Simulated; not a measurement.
# Si18PN23: the cost of one run

Computed with an electronic-structure code (DFT, PBE, plane-wave PAW, default files, scalar-relativistic, as far as a step names no other, unless a step's input says otherwise).

## (1) Starting point

It takes space group P-6 (No. 174, hexagonal). The conventional cell has a = 7.604 Å, b = 7.604 Å, c = 8.719 Å, α = 90.00°, β = 90.00°, γ = 120.00°. Around Si (site symmetry m) lie 1 P at 1.73 Å and 3 N at 1.74 Å. Around Si (site symmetry 1) lie 4 N at 1.73 to 1.74 Å. Si (site symmetry m) is surrounded by 4 N at 1.73 to 1.74 Å. Around N (site symmetry m) lie 3 Si at 1.74 Å. N (site symmetry 1) has 3 Si at 1.74 Å as nearest neighbours. Only part of the 12 independent sites is listed.

As a file:

```cif
data_structure
_symmetry_space_group_name_H-M 'P 1'
_symmetry_Int_Tables_number 1
_cell_length_a 7.6044
_cell_length_b 7.6044
_cell_length_c 8.7189
_cell_angle_alpha 90.000
_cell_angle_beta 90.000
_cell_angle_gamma 120.000
_cell_volume 436.64
loop_
_atom_site_label
_atom_site_type_symbol
_atom_site_fract_x
_atom_site_fract_y
_atom_site_fract_z
_atom_site_occupancy
Si1 Si 0.76848 0.17456 0.08333 1
Si2 Si 0.76848 0.17456 0.41667 1
Si3 Si 0.76848 0.17456 0.75000 1
Si4 Si 0.59392 0.76848 0.25000 1
Si5 Si 0.59392 0.76848 0.58333 1
Si6 Si 0.59392 0.76848 0.91667 1
Si7 Si 0.82544 0.59392 0.08333 1
Si8 Si 0.82544 0.59392 0.41667 1
Si9 Si 0.82544 0.59392 0.75000 1
Si10 Si 0.23152 0.82544 0.25000 1
Si11 Si 0.23152 0.82544 0.58333 1
Si12 Si 0.23152 0.82544 0.91667 1
Si13 Si 0.40608 0.23152 0.08333 1
Si14 Si 0.40608 0.23152 0.41667 1
Si15 Si 0.40608 0.23152 0.75000 1
Si16 Si 0.17456 0.40608 0.25000 1
Si17 Si 0.17456 0.40608 0.58333 1
Si18 Si 0.17456 0.40608 0.91667 1
N1 N 0.03050 0.33024 0.08333 1
N2 N 0.03050 0.33024 0.41667 1
N3 N 0.03050 0.33024 0.75000 1
N4 N 0.70026 0.03050 0.25000 1
N5 N 0.70026 0.03050 0.58333 1
N6 N 0.70026 0.03050 0.91667 1
N7 N 0.66976 0.70026 0.08333 1
N8 N 0.66976 0.70026 0.41667 1
N9 N 0.66976 0.70026 0.75000 1
N10 N 0.96950 0.66976 0.25000 1
N11 N 0.96950 0.66976 0.58333 1
N12 N 0.96950 0.66976 0.91667 1
N13 N 0.29974 0.96950 0.08333 1
N14 N 0.29974 0.96950 0.41667 1
N15 N 0.29974 0.96950 0.75000 1
N16 N 0.33024 0.29974 0.25000 1
N17 N 0.33024 0.29974 0.58333 1
N18 N 0.33024 0.29974 0.91667 1
P1 P 0.66667 0.33333 0.08333 1
N19 N 0.66667 0.33333 0.41667 1
N20 N 0.66667 0.33333 0.75000 1
N21 N 0.33333 0.66667 0.25000 1
N22 N 0.33333 0.66667 0.58333 1
N23 N 0.33333 0.66667 0.91667 1
```

Atom 37 of the input is the impurity.

## (2) Single point at the given positions

input.yaml

```yaml
crystal:
  lattice:
    - [7.6044, 0.0, 0.0]
    - [-3.8022, 6.5856035805, 0.0]
    - [0.0, 0.0, 8.7189]
  atoms:
    - { symbol: Si, position: [0.768477, 0.174557, 0.0833333333] }
    - { symbol: Si, position: [0.768477, 0.174557, 0.4166666667] }
    - { symbol: Si, position: [0.768477, 0.174557, 0.75] }
    - { symbol: Si, position: [0.59392, 0.768477, 0.25] }
    - { symbol: Si, position: [0.59392, 0.768477, 0.5833333333] }
    - { symbol: Si, position: [0.59392, 0.768477, 0.9166666667] }
    - { symbol: Si, position: [0.825443, 0.59392, 0.0833333333] }
    - { symbol: Si, position: [0.825443, 0.59392, 0.4166666667] }
    - { symbol: Si, position: [0.825443, 0.59392, 0.75] }
    - { symbol: Si, position: [0.231523, 0.825443, 0.25] }
    - { symbol: Si, position: [0.231523, 0.825443, 0.5833333333] }
    - { symbol: Si, position: [0.231523, 0.825443, 0.9166666667] }
    - { symbol: Si, position: [0.40608, 0.231523, 0.0833333333] }
    - { symbol: Si, position: [0.40608, 0.231523, 0.4166666667] }
    - { symbol: Si, position: [0.40608, 0.231523, 0.75] }
    - { symbol: Si, position: [0.174557, 0.40608, 0.25] }
    - { symbol: Si, position: [0.174557, 0.40608, 0.5833333333] }
    - { symbol: Si, position: [0.174557, 0.40608, 0.9166666667] }
    - { symbol: "N", position: [0.0305, 0.33024, 0.0833333333] }
    - { symbol: "N", position: [0.0305, 0.33024, 0.4166666667] }
    - { symbol: "N", position: [0.0305, 0.33024, 0.75] }
    - { symbol: "N", position: [0.70026, 0.0305, 0.25] }
    - { symbol: "N", position: [0.70026, 0.0305, 0.5833333333] }
    - { symbol: "N", position: [0.70026, 0.0305, 0.9166666667] }
    - { symbol: "N", position: [0.66976, 0.70026, 0.0833333333] }
    - { symbol: "N", position: [0.66976, 0.70026, 0.4166666667] }
    - { symbol: "N", position: [0.66976, 0.70026, 0.75] }
    - { symbol: "N", position: [0.9695, 0.66976, 0.25] }
    - { symbol: "N", position: [0.9695, 0.66976, 0.5833333333] }
    - { symbol: "N", position: [0.9695, 0.66976, 0.9166666667] }
    - { symbol: "N", position: [0.29974, 0.9695, 0.0833333333] }
    - { symbol: "N", position: [0.29974, 0.9695, 0.4166666667] }
    - { symbol: "N", position: [0.29974, 0.9695, 0.75] }
    - { symbol: "N", position: [0.33024, 0.29974, 0.25] }
    - { symbol: "N", position: [0.33024, 0.29974, 0.5833333333] }
    - { symbol: "N", position: [0.33024, 0.29974, 0.9166666667] }
    - { symbol: P, position: [0.6666666667, 0.3333333333, 0.0833333333] }
    - { symbol: "N", position: [0.6666666667, 0.3333333333, 0.4166666667] }
    - { symbol: "N", position: [0.6666666667, 0.3333333333, 0.75] }
    - { symbol: "N", position: [0.3333333333, 0.6666666667, 0.25] }
    - { symbol: "N", position: [0.3333333333, 0.6666666667, 0.5833333333] }
    - { symbol: "N", position: [0.3333333333, 0.6666666667, 0.9166666667] }
kpoints:
  mp_grid: { grid: [3, 3, 2] }
scf:
  occupations: { method: fermi_dirac, width: 0.01 }
hamiltonian:
  xc: pbe
  pseudopotentials: { kind: paw }
output:
  forces: true
  stress: true
  populations: true
  efg:
    quadrupole_moments_barn: { "N": 0.02044 }
    contact_densities: true
  write_density: true
  write_potential: true
  elf: true
  volumetric_format: npy
```

Command:

```
dft run input.yaml --threads 1 --pin off --max-ram 3072MiB --backend cpu --events-out ev --progress --plain --runs-dir out
```

Q: Estimate wall time and peak memory on 1 thread of Intel Xeon 6975P-C (Granite Rapids), shared host.

About 33 s, with a peak of 0.97 GiB.
